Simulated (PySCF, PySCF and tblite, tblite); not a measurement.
# C12H14O: conformers and averaged spectra, part 2 of 3

PySCF and tblite. Atoms count from 0. The steps go on from the part before.

### Step 6. Shieldings, conformer 1: PBE0/6-31G*

Job settings and geometry (Å):

```
{"job": {"xc": "PBE0", "basis": "6-31G*", "kind": "nmr", "pop": true}, "charge": 0, "multiplicity": 1}
O     -0.160444     2.088985    -0.423426
C      0.083700     0.902909    -0.392291
C      1.435222     0.415371    -0.002077
C      2.402852     1.380901     0.282277
C      3.684009     1.016573     0.645420
C      4.020434    -0.324613     0.732254
C      3.068729    -1.293061     0.456083
C      1.785418    -0.931107     0.089620
C     -0.965257    -0.148653    -0.719406
C     -2.216799     0.468584    -1.368156
C     -3.405298    -0.048627    -0.558965
C     -2.828583    -0.186015     0.844961
C     -1.457596    -0.808158     0.592740
H      2.120944     2.420891     0.209473
H      4.421385     1.775525     0.861050
H      5.021454    -0.615998     1.014334
H      3.329525    -2.339068     0.525587
H      1.063731    -1.705545    -0.116442
H     -0.510733    -0.890979    -1.378192
H     -2.152625     1.554654    -1.280282
H     -2.292136     0.215739    -2.424792
H     -4.258998     0.625610    -0.601032
H     -3.720108    -1.027085    -0.927603
H     -3.445035    -0.797287     1.502839
H     -2.710986     0.801434     1.292960
H     -0.770993    -0.639379     1.422454
H     -1.561706    -1.885175     0.449544
```

Standard output:

```text
coarse grid: 22800 points
cycle   1  E = -540.2487093210  dE =  2.262e+00  |g| = 8.474e-01  |ddm| = 5.073e+00
cycle   2  E = -539.8753792838  dE =  3.733e-01  |g| = 1.614e+00  |ddm| = 2.613e+00
cycle   3  E = -540.3975830419  dE = -5.222e-01  |g| = 2.303e-01  |ddm| = 1.962e+00
cycle   4  E = -540.4098735179  dE = -1.229e-02  |g| = 6.787e-02  |ddm| = 3.219e-01
cycle   5  E = -540.4108676588  dE = -9.941e-04  |g| = 2.115e-02  |ddm| = 8.623e-02
cycle   6  E = -540.4109714019  dE = -1.037e-04  |g| = 7.675e-03  |ddm| = 2.799e-02
cycle   7  E = -540.4109869295  dE = -1.553e-05  |g| = 2.235e-03  |ddm| = 1.006e-02
cycle   8  E = -540.4109881411  dE = -1.212e-06  |g| = 5.360e-04  |ddm| = 3.139e-03
final grid: 220912 points
cycle   9  E = -540.2956143385  dE = -5.881e-05  |g| = 1.318e-02  |ddm| = 4.594e-02
cycle  10  E = -540.2955497394  dE =  6.460e-05  |g| = 2.221e-02  |ddm| = 3.471e-02
cycle  11  E = -540.2956538933  dE = -1.042e-04  |g| = 3.853e-03  |ddm| = 2.360e-02
cycle  12  E = -540.2956570067  dE = -3.113e-06  |g| = 4.598e-04  |ddm| = 3.888e-03
cycle  13  E = -540.2956570488  dE = -4.211e-08  |g| = 1.993e-04  |ddm| = 7.243e-04
cycle  14  E = -540.2956570589  dE = -1.011e-08  |g| = 6.661e-05  |ddm| = 2.979e-04
cycle  15  E = -540.2956570600  dE = -1.126e-09  |g| = 2.154e-05  |ddm| = 8.998e-05
cycle  16  E = -540.2956570601  dE = -1.230e-10  |g| = 2.978e-06  |ddm| = 2.512e-05
converged SCF energy = -540.2956570601

GIAO shielding tensors (ppm)
atom      isotropic    diamagn.    paramagn.     s11        s22        s33       span
  0 O     -216.215     399.539    -615.754   -745.649   -304.585    401.588   1147.237
  1 C        5.803     248.728    -242.925    -73.076    -18.990    109.475    182.551
  2 C       68.208     254.091    -185.883    -14.262     43.163    175.722    189.984
  3 C       70.044     260.138    -190.094    -26.500     43.799    192.833    219.333
  4 C       73.355     256.323    -182.967    -22.775     57.055    185.787    208.562
  5 C       69.761     254.960    -185.199    -28.705     51.476    186.511    215.216
  6 C       74.629     257.019    -182.390    -21.340     59.931    185.297    206.637
  7 C       72.783     265.813    -193.030    -15.184     47.018    186.514    201.698
  8 C      151.467     249.920     -98.454    121.698    160.948    171.754     50.056
  9 C      170.599     246.760     -76.161    144.834    182.359    184.605     39.771
 10 C      166.933     247.641     -80.709    144.152    175.030    181.617     37.465
 11 C      168.135     246.769     -78.634    146.437    176.757    181.210     34.773
 12 C      162.170     246.848     -84.678    133.744    170.887    181.877     48.133
 13 H       23.792      32.617      -8.825     18.719     23.795     28.863     10.144
 14 H       24.759      25.993      -1.234     20.950     25.477     27.849      6.899
 15 H       24.787      24.437       0.350     21.407     25.216     27.737      6.330
 16 H       24.879      28.972      -4.093     21.010     25.195     28.431      7.421
 17 H       24.413      37.025     -12.612     19.855     22.365     31.020     11.165
 18 H       28.748      34.388      -5.641     23.425     28.807     34.012     10.587
 19 H       29.347      31.615      -2.268     23.639     28.461     35.942     12.303
 20 H       30.723      30.805      -0.083     25.877     28.452     37.839     11.962
 21 H       30.376      29.576       0.800     25.813     27.511     37.803     11.990
 22 H       30.727      30.564       0.163     26.591     28.006     37.584     10.993
 23 H       30.654      30.393       0.261     25.639     28.089     38.234     12.595
 24 H       30.881      31.032      -0.150     26.940     28.664     37.041     10.101
 25 H       30.512      32.964      -2.451     25.354     30.841     35.343      9.989
 26 H       30.216      32.917      -2.700     24.616     29.410     36.622     12.006
```

It took 82 s on 1 thread of Arm Neoverse V1, shared host; peak memory 1.1 GiB.

Key values: HOMO -6.97 eV, LUMO -1.27 eV; dipole 2.74 D.

The fields below are evaluated on a grid from the run's orbitals.

Frontier orbitals at PBE0/6-31G*, with the share of their density that lies nearest to each atom:

```tsv
orbital	energy (eV)	lies on
HOMO	-6.97	O0 59 %; C8 11 %; C2 9 %
LUMO	-1.27	C1 21 %; O0 17 %; C2, C5 about 13 % each
```

ELF in a plane through or near 10 of the atoms.

Ten even steps from ' ' (0.00) to '@' (1.00):
```
                                                        
                                                        
                                                        
            ..++**..          ..==::                    
            --%%@@==          **@@%%..                  
            ..%%@@++  ::==    @@@@@@..                  
      ::--    ++##++--++##    %%@@@@                    
    ..@@@@%%==##::####****  ..++##**  ..==++..          
    ::@@@@@@::==##**++**--  ::##++==::++##**..          
    ..@@@@@@==..--..**%%==  ::%%%%..====--++::          
        ..--%%%%--..++::##**##**==  ==::++@@@@++        
          ::++--##++%%::%%====++::::--++@@@@@@%%        
        ==%%%%--@@======--==**::  ====..**@@@@**        
        %%@@%%====##%%::..##::%%  **%%    ::++          
        **%%++..::@@@@::==%%::@@::--%%..                
          ..    ..@@@@..--%%%%##..  ::                  
                  ++##    ====--                        
                                                        
                                                        
                                                        
```
The map spans 15.4 Å across and 9.9 Å up, centred on the molecule. Atoms in the plane (x, y in Å): O0 (0.2, -2.1), C1 (0.0, -1.0), C2 (-1.4, -0.4), C3 (-2.4, -1.3), C4 (-3.8, -0.9), C5 (-4.1, 0.4), C10 (3.5, 0.0), H15 (-5.1, 0.8), H21 (4.3, -0.7), H26 (1.5, 2.0).

log10 of the density (e/Å³) in the same plane.

Ten even steps from '0' (-4.0) to '9' (1.2):
```
0000000000000000000000000000
0000000000000000000000000000
0000001221000000110000000000
0000013343211123332000000000
0000124554333234543100000000
0001235666554446764322100000
0013445677665456865443210000
0024667787776557775555420000
0135788877776567876776531000
0025679876777567767877531000
0023568876797777767887642000
0013467977887877666778642000
0003467789877886566566532000
0002466667766897565444320000
0002355557766897555432210000
0001233345655676433210000000
0000112234434554322100000000
0000000012212232100000000000
0000000000000000000000000000
0000000000000000000000000000
```
The map spans 15.4 Å across and 9.9 Å up, centred on the molecule. Atoms in the plane (x, y in Å): O0 (0.2, -2.1), C1 (0.0, -1.0), C2 (-1.4, -0.4), C3 (-2.4, -1.3), C4 (-3.8, -0.9), C5 (-4.1, 0.4), C10 (3.5, 0.0), H15 (-5.1, 0.8), H21 (4.3, -0.7), H26 (1.5, 2.0).

On the surface of density 0.002 e/bohr³ the electrostatic potential runs from -1.56 V near O0 to 1.01 V near H17.

### Step 7. Shieldings, conformer 2: PBE0/6-31G*

Job settings and geometry (Å):

```
{"job": {"xc": "PBE0", "basis": "6-31G*", "kind": "nmr", "pop": false}, "charge": 0, "multiplicity": 1}
O      0.056590    -1.167362    -1.981839
C      0.137523    -0.318731    -1.121775
C      1.434495    -0.046690    -0.443657
C      1.699934     1.102897     0.298645
C      2.937262     1.279408     0.889983
C      3.923330     0.315274     0.755660
C      3.671562    -0.830091     0.018000
C      2.439143    -1.005873    -0.579517
C     -1.062801     0.493448    -0.659265
C     -1.383038     0.187974     0.821837
C     -2.573582    -0.765031     0.761138
C     -3.395198    -0.208078    -0.395814
C     -2.336722     0.133987    -1.444791
H      0.950670     1.870650     0.411839
H      3.134805     2.175896     1.459315
H      4.886238     0.459123     1.223179
H      4.437300    -1.583618    -0.091351
H      2.225338    -1.890092    -1.161636
H     -0.810636     1.548444    -0.788409
H     -0.532705    -0.243547     1.349574
H     -1.673054     1.106287     1.335393
H     -2.230744    -1.772267     0.520100
H     -3.125988    -0.799473     1.699349
H     -3.917995     0.695246    -0.075165
H     -4.132432    -0.916759    -0.769187
H     -2.126295    -0.739147    -2.065014
H     -2.652894     0.944550    -2.099742
```

Standard output:

```text
coarse grid: 22800 points
cycle   1  E = -540.2480359835  dE =  2.266e+00  |g| = 8.476e-01  |ddm| = 5.062e+00
cycle   2  E = -539.8764574276  dE =  3.716e-01  |g| = 1.612e+00  |ddm| = 2.540e+00
cycle   3  E = -540.3969575810  dE = -5.205e-01  |g| = 2.322e-01  |ddm| = 1.903e+00
cycle   4  E = -540.4094515036  dE = -1.249e-02  |g| = 6.796e-02  |ddm| = 3.219e-01
cycle   5  E = -540.4104476288  dE = -9.961e-04  |g| = 2.126e-02  |ddm| = 8.547e-02
cycle   6  E = -540.4105522863  dE = -1.047e-04  |g| = 7.771e-03  |ddm| = 2.783e-02
cycle   7  E = -540.4105681890  dE = -1.590e-05  |g| = 2.258e-03  |ddm| = 1.019e-02
cycle   8  E = -540.4105694279  dE = -1.239e-06  |g| = 5.414e-04  |ddm| = 3.176e-03
final grid: 220912 points
cycle   9  E = -540.2946094996  dE = -5.117e-05  |g| = 1.282e-02  |ddm| = 4.198e-02
cycle  10  E = -540.2945451890  dE =  6.431e-05  |g| = 2.199e-02  |ddm| = 3.417e-02
cycle  11  E = -540.2946468646  dE = -1.017e-04  |g| = 3.661e-03  |ddm| = 2.285e-02
cycle  12  E = -540.2946496973  dE = -2.833e-06  |g| = 4.235e-04  |ddm| = 3.604e-03
cycle  13  E = -540.2946497325  dE = -3.514e-08  |g| = 1.991e-04  |ddm| = 6.946e-04
cycle  14  E = -540.2946497428  dE = -1.030e-08  |g| = 6.270e-05  |ddm| = 2.929e-04
cycle  15  E = -540.2946497438  dE = -9.923e-10  |g| = 1.940e-05  |ddm| = 8.016e-05
converged SCF energy = -540.2946497438

GIAO shielding tensors (ppm)
atom      isotropic    diamagn.    paramagn.     s11        s22        s33       span
  0 O     -233.131     398.719    -631.850   -781.242   -311.680    393.528   1174.769
  1 C        3.877     248.648    -244.771    -73.282    -22.791    107.703    180.985
  2 C       66.493     255.267    -188.774    -15.507     40.622    174.364    189.870
  3 C       73.004     265.296    -192.292    -14.666     47.700    185.979    200.646
  4 C       74.748     257.003    -182.254    -21.077     59.669    185.652    206.729
  5 C       70.030     255.125    -185.095    -28.255     51.846    186.499    214.755
  6 C       73.431     256.461    -183.030    -22.767     57.007    186.052    208.818
  7 C       70.175     260.156    -189.982    -26.484     46.221    190.787    217.271
  8 C      150.883     249.639     -98.755    121.094    159.483    172.073     50.979
  9 C      161.985     247.178     -85.193    134.108    170.015    181.831     47.723
 10 C      168.293     246.973     -78.680    147.342    176.769    180.768     33.426
 11 C      167.187     247.375     -80.188    144.162    175.200    182.198     38.036
 12 C      171.712     246.577     -74.864    145.927    182.466    186.743     40.817
 13 H       24.493      36.426     -11.933     20.231     22.607     30.641     10.410
 14 H       24.888      28.843      -3.955     21.084     25.245     28.336      7.251
 15 H       24.789      24.725       0.064     21.421     25.257     27.690      6.269
 16 H       24.779      26.351      -1.572     21.008     25.490     27.840      6.832
 17 H       23.959      32.580      -8.622     19.204     23.761     28.911      9.707
 18 H       28.775      33.923      -5.147     23.201     28.935     34.189     10.988
 19 H       30.468      33.553      -3.085     25.021     30.011     36.372     11.351
 20 H       30.287      33.266      -2.979     25.051     29.342     36.467     11.417
 21 H       31.045      31.471      -0.426     26.863     29.169     37.104     10.240
 22 H       30.742      30.784      -0.042     25.699     28.192     38.335     12.636
 23 H       30.747      30.608       0.139     26.474     28.115     37.652     11.178
 24 H       30.422      29.614       0.808     25.803     27.583     37.879     12.076
 25 H       29.334      31.455      -2.121     23.564     28.445     35.992     12.428
 26 H       30.710      30.560       0.149     25.949     28.296     37.884     11.935
```

It took 59 s on 1 thread of Arm Neoverse V1, shared host; peak memory 1.1 GiB.

In short: HOMO -6.95 eV, LUMO -1.22 eV; dipole 2.80 D.

### Step 8. Shieldings, conformer 3: PBE0/6-31G*

Job settings and geometry (Å):

```
{"job": {"xc": "PBE0", "basis": "6-31G*", "kind": "nmr", "pop": false}, "charge": 0, "multiplicity": 1}
O     -0.175237     0.292958    -2.290452
C      0.034368    -0.123612    -1.173701
C      1.381414    -0.002226    -0.552500
C      1.846087    -0.848608     0.451542
C      3.114754    -0.677279     0.974072
C      3.931498     0.341713     0.511091
C      3.481648     1.184638    -0.492080
C      2.219488     1.008019    -1.024501
C     -1.049371    -0.749907    -0.312002
C     -2.427472    -0.720097    -0.994279
C     -3.216331     0.357514    -0.253344
C     -2.713733     0.229294     1.180536
C     -1.206785     0.045163     1.006416
H      1.232275    -1.658683     0.813748
H      3.469817    -1.343342     1.746889
H      4.919111     0.473834     0.927753
H      4.117551     1.976073    -0.860283
H      1.854561     1.651009    -1.811749
H     -0.751432    -1.781546    -0.108909
H     -2.325124    -0.497688    -2.055656
H     -2.921277    -1.686664    -0.888811
H     -2.961288     1.342342    -0.647010
H     -4.292873     0.217943    -0.338115
H     -3.148781    -0.656545     1.646860
H     -2.954515     1.096074     1.794592
H     -0.726866     1.021297     0.908214
H     -0.751381    -0.465251     1.853844
```

Standard output:

```text
coarse grid: 22800 points
cycle   1  E = -540.2456495905  dE =  2.265e+00  |g| = 8.497e-01  |ddm| = 5.053e+00
cycle   2  E = -539.8736437750  dE =  3.720e-01  |g| = 1.615e+00  |ddm| = 2.491e+00
cycle   3  E = -540.3952096691  dE = -5.216e-01  |g| = 2.335e-01  |ddm| = 1.854e+00
cycle   4  E = -540.4078417249  dE = -1.263e-02  |g| = 6.837e-02  |ddm| = 3.227e-01
cycle   5  E = -540.4088490406  dE = -1.007e-03  |g| = 2.169e-02  |ddm| = 8.554e-02
cycle   6  E = -540.4089581508  dE = -1.091e-04  |g| = 7.883e-03  |ddm| = 2.807e-02
cycle   7  E = -540.4089744726  dE = -1.632e-05  |g| = 2.276e-03  |ddm| = 1.036e-02
cycle   8  E = -540.4089757372  dE = -1.265e-06  |g| = 5.436e-04  |ddm| = 3.198e-03
final grid: 220912 points
cycle   9  E = -540.2938178431  dE = -5.552e-05  |g| = 1.278e-02  |ddm| = 4.295e-02
cycle  10  E = -540.2937588218  dE =  5.902e-05  |g| = 2.133e-02  |ddm| = 3.325e-02
cycle  11  E = -540.2938552439  dE = -9.642e-05  |g| = 3.791e-03  |ddm| = 2.216e-02
cycle  12  E = -540.2938582375  dE = -2.994e-06  |g| = 4.563e-04  |ddm| = 3.702e-03
cycle  13  E = -540.2938582800  dE = -4.247e-08  |g| = 1.924e-04  |ddm| = 7.189e-04
cycle  14  E = -540.2938582894  dE = -9.444e-09  |g| = 6.442e-05  |ddm| = 2.884e-04
cycle  15  E = -540.2938582905  dE = -1.059e-09  |g| = 2.038e-05  |ddm| = 8.454e-05
cycle  16  E = -540.2938582906  dE = -1.053e-10  |g| = 2.934e-06  |ddm| = 2.352e-05
converged SCF energy = -540.2938582906

GIAO shielding tensors (ppm)
atom      isotropic    diamagn.    paramagn.     s11        s22        s33       span
  0 O     -224.266     398.546    -622.813   -758.615   -300.814    386.631   1145.246
  1 C        3.106     249.000    -245.894    -73.645    -25.615    108.579    182.224
  2 C       64.353     256.361    -192.008    -16.021     36.029    173.051    189.072
  3 C       73.457     265.063    -191.606    -14.661     49.885    185.147    199.808
  4 C       74.748     257.052    -182.305    -21.288     59.509    186.022    207.309
  5 C       70.403     255.159    -184.756    -27.774     52.305    186.677    214.451
  6 C       73.579     256.506    -182.926    -22.625     57.012    186.351    208.975
  7 C       70.722     260.288    -189.566    -25.898     48.732    189.333    215.231
  8 C      150.266     249.558     -99.292    120.218    157.352    173.226     53.008
  9 C      169.902     245.841     -75.939    146.064    176.909    186.733     40.669
 10 C      168.108     247.804     -79.696    146.823    175.976    181.526     34.703
 11 C      166.197     246.491     -80.294    142.268    176.085    180.237     37.969
 12 C      162.502     248.094     -85.593    134.214    168.183    185.108     50.895
 13 H       24.596      36.199     -11.603     20.563     22.833     30.394      9.831
 14 H       24.914      28.729      -3.815     21.161     25.256     28.323      7.162
 15 H       24.808      24.821      -0.013     21.434     25.325     27.664      6.230
 16 H       24.815      26.559      -1.744     21.082     25.542     27.820      6.738
 17 H       24.176      32.626      -8.450     19.807     23.718     29.003      9.197
 18 H       28.817      33.843      -5.026     23.062     28.986     34.404     11.342
 19 H       29.289      30.691      -1.402     24.568     27.631     35.668     11.099
 20 H       30.828      31.193      -0.365     25.550     28.885     38.050     12.500
 21 H       30.907      30.815       0.092     26.659     28.842     37.221     10.562
 22 H       30.612      30.133       0.478     25.766     27.842     38.227     12.461
 23 H       30.760      31.269      -0.509     25.683     29.045     37.552     11.869
 24 H       30.550      30.374       0.176     25.654     28.169     37.827     12.173
 25 H       31.034      33.844      -2.811     25.285     32.173     35.642     10.358
 26 H       30.161      33.717      -3.556     24.193     30.518     35.774     11.581
```

Wall time 61 s (1 thread of Arm Neoverse V1, shared host); peak memory 1.1 GiB.

This run: HOMO -6.90 eV, LUMO -1.12 eV; dipole 2.83 D.

(Part 2 of 3 ends here.)
